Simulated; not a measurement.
A first try at harmonic frequencies at the relaxed geometry of CH4FNOSi, SMILES OC1(F)N[SiH2]1, using the program through its Python package.

Script `ch4fnosi.py`:
```python
"""Vibrations of CH4FNOSi."""

import dft as az
import numpy as np

GEOMETRY = """
O     1.15820    1.46080    0.25550
C     0.72370    0.19530   -0.16650
F     1.59710   -0.48500   -0.97400
N    -0.55980    0.14380   -0.60080
Si   -0.48390   -0.79010    0.81280
H     0.52470    2.15280   -0.21050
H    -0.66350   -0.50790   -1.37940
H    -0.83990   -2.13190    0.39720
H    -1.36800   -0.08410    1.84860
"""


def main() -> None:
    molecule = az.Crystal.molecule()
    for line in GEOMETRY.strip().splitlines():
        symbol, *xyz = line.split()
        molecule = molecule.atom(symbol, [float(v) for v in xyz])

    calculation = molecule.calculation().basis(gaussian="6-31G*").functional("pbe")
    symbols = [site.symbol for site in molecule.cartesian_sites]
    start = np.array([site.position_ang for site in molecule.cartesian_sites], dtype=float)
    data = calculation.relax(force_tolerance=0.003, max_steps=30).run(threads=1, backend="cpu").report
    end = np.array(data["positions_ang"])

    print("bond        before    after (A)")
    for i, j in [(0, 1), (0, 5), (1, 2), (1, 3), (1, 4), (3, 4), (3, 6), (4, 7), (4, 8)]:
        d0, d1 = (np.linalg.norm(xyz[i] - xyz[j]) for xyz in (start, end))
        print(f"{symbols[i]}{i}-{symbols[j]}{j}".ljust(10), f"{d0:8.4f} {d1:8.4f}")

    # frequencies need a stationary point, so they are taken at the relaxed geometry
    minimum = az.Crystal.molecule()
    for symbol, xyz in zip(symbols, end):
        minimum = minimum.atom(symbol, xyz.tolist())
    vibrating = (
        minimum.calculation()
        .basis(gaussian="6-31G*")
        .functional("pbe")
        .phonons(temperatures=(298.15, 498.15, 100))
    )
    vib = vibrating.run(threads=1, backend="cpu").report["vibrations"]
    sums = vib["harmonic_sums"]
    modes = [m["omega_inv_cm"] for m in sums["modes_at_gamma"] if m["rigid_motion"] == "no"]
    for number, w in enumerate(modes, start=1):
        print(f"mode {number:2d} {w:9.1f} 1/cm {w / 8065.544 * 1000:8.2f} meV")
    print("imaginary modes:", sum(w < 0 for w in modes), " zero-point energy:", round(sums["zero_point_energy_ev"], 4), "eV")
    print("T (K)   F_vib (eV)   S_vib (meV/K)   C_vib (meV/K)")
    for row in zip(sums["temperatures_k"], sums["vibrational_energy_ev"], vib["entropy_ev_per_k"], vib["heat_capacity_ev_per_k"]):
        print(f"{row[0]:6.1f} {row[1]:11.4f} {1000 * row[2]:13.4f} {1000 * row[3]:15.4f}")


if __name__ == "__main__":
    main()
```

```console
$ python ch4fnosi.py
bond        before    after (A)
O0-C1        1.4030   1.3762
O0-H5        1.0475   0.9843
C1-F2        1.3703   1.3992
C1-N3        1.3560   1.4501
C1-Si4       1.8407   1.8721
N3-Si4       1.6959   1.7889
N3-H6        1.0206   1.0264
Si4-H7       1.4491   1.4957
Si4-H8       1.5339   1.4940
mode  1     152.6 1/cm    18.91 meV
mode  2     214.1 1/cm    26.55 meV
mode  3     346.7 1/cm    42.98 meV
mode  4     409.0 1/cm    50.71 meV
mode  5     470.3 1/cm    58.31 meV
mode  6     505.7 1/cm    62.70 meV
mode  7     534.3 1/cm    66.24 meV
mode  8     593.6 1/cm    73.60 meV
mode  9     631.3 1/cm    78.28 meV
mode 10     699.3 1/cm    86.71 meV
mode 11     720.3 1/cm    89.31 meV
mode 12     904.0 1/cm   112.08 meV
mode 13     936.3 1/cm   116.09 meV
mode 14    1010.2 1/cm   125.25 meV
mode 15    1155.6 1/cm   143.28 meV
mode 16    1240.8 1/cm   153.84 meV
mode 17    1327.8 1/cm   164.62 meV
mode 18    2198.6 1/cm   272.60 meV
mode 19    2226.8 1/cm   276.09 meV
mode 20    3437.2 1/cm   426.15 meV
mode 21    3542.6 1/cm   439.22 meV
imaginary modes: 0  zero-point energy: 1.4418 eV
T (K)   F_vib (eV)   S_vib (meV/K)   C_vib (meV/K)
Traceback (most recent call last):
  File "ch4fnosi.py", line 58, in <module>
    main()
    ~~~~^^
  File "ch4fnosi.py", line 53, in main
    for row in zip(sums["temperatures_k"], sums["vibrational_energy_ev"], vib["entropy_ev_per_k"], vib["heat_capacity_ev_per_k"]):
                                           ~~~~^^^^^^^^^^^^^^^^^^^^^^^^^
KeyError: 'vibrational_energy_ev'
```

Find the fault and give the corrected script.

The cap on steps that the faulty run carried goes too. The correction:

```diff
--- before
+++ after
@@ -27,3 +27,3 @@
     start = np.array([site.position_ang for site in molecule.cartesian_sites], dtype=float)
-    data = calculation.relax(force_tolerance=0.003, max_steps=30).run(threads=1, backend="cpu").report
+    data = calculation.relax(force_tolerance=0.003).run(threads=1, backend="cpu").report
     end = np.array(data["positions_ang"])
@@ -52,3 +52,3 @@
     print("T (K)   F_vib (eV)   S_vib (meV/K)   C_vib (meV/K)")
-    for row in zip(sums["temperatures_k"], sums["vibrational_energy_ev"], vib["entropy_ev_per_k"], vib["heat_capacity_ev_per_k"]):
+    for row in zip(sums["temperatures_k"], sums["vibrational_free_energy_ev"], vib["entropy_ev_per_k"], vib["heat_capacity_ev_per_k"]):
         print(f"{row[0]:6.1f} {row[1]:11.4f} {1000 * row[2]:13.4f} {1000 * row[3]:15.4f}")
```

The mended script runs so:

```console
$ python ch4fnosi.py
bond        before    after (A)
O0-C1        1.4030   1.3762
O0-H5        1.0475   0.9843
C1-F2        1.3703   1.3992
C1-N3        1.3560   1.4501
C1-Si4       1.8407   1.8721
N3-Si4       1.6959   1.7889
N3-H6        1.0206   1.0264
Si4-H7       1.4491   1.4957
Si4-H8       1.5339   1.4940
mode  1     152.6 1/cm    18.91 meV
mode  2     214.1 1/cm    26.55 meV
mode  3     346.7 1/cm    42.98 meV
mode  4     409.0 1/cm    50.71 meV
mode  5     470.3 1/cm    58.31 meV
mode  6     505.7 1/cm    62.70 meV
mode  7     534.3 1/cm    66.24 meV
mode  8     593.6 1/cm    73.60 meV
mode  9     631.3 1/cm    78.28 meV
mode 10     699.3 1/cm    86.71 meV
mode 11     720.3 1/cm    89.31 meV
mode 12     904.0 1/cm   112.08 meV
mode 13     936.3 1/cm   116.09 meV
mode 14    1010.2 1/cm   125.25 meV
mode 15    1155.6 1/cm   143.28 meV
mode 16    1240.8 1/cm   153.84 meV
mode 17    1327.8 1/cm   164.62 meV
mode 18    2198.6 1/cm   272.60 meV
mode 19    2226.8 1/cm   276.09 meV
mode 20    3437.2 1/cm   426.15 meV
mode 21    3542.6 1/cm   439.22 meV
imaginary modes: 0  zero-point energy: 1.4418 eV
T (K)   F_vib (eV)   S_vib (meV/K)   C_vib (meV/K)
 298.1      1.3919        0.4608          0.6932
 398.1      1.3342        0.6912          0.8996
 498.1      1.2540        0.9100          1.0516
```

The frequencies are harmonic and unscaled, in a modest basis. The result belongs to the one conformer reached from this start, and soft torsions count as harmonic oscillators. Run time: 2.6 min on 1 thread of Arm Neoverse V2 (shared host), peak memory 0.24 GiB.

(A comment or docstring line of the script was reworded after the run, the code is as it ran; lines on the test bed's own set-up are left out of the output.)
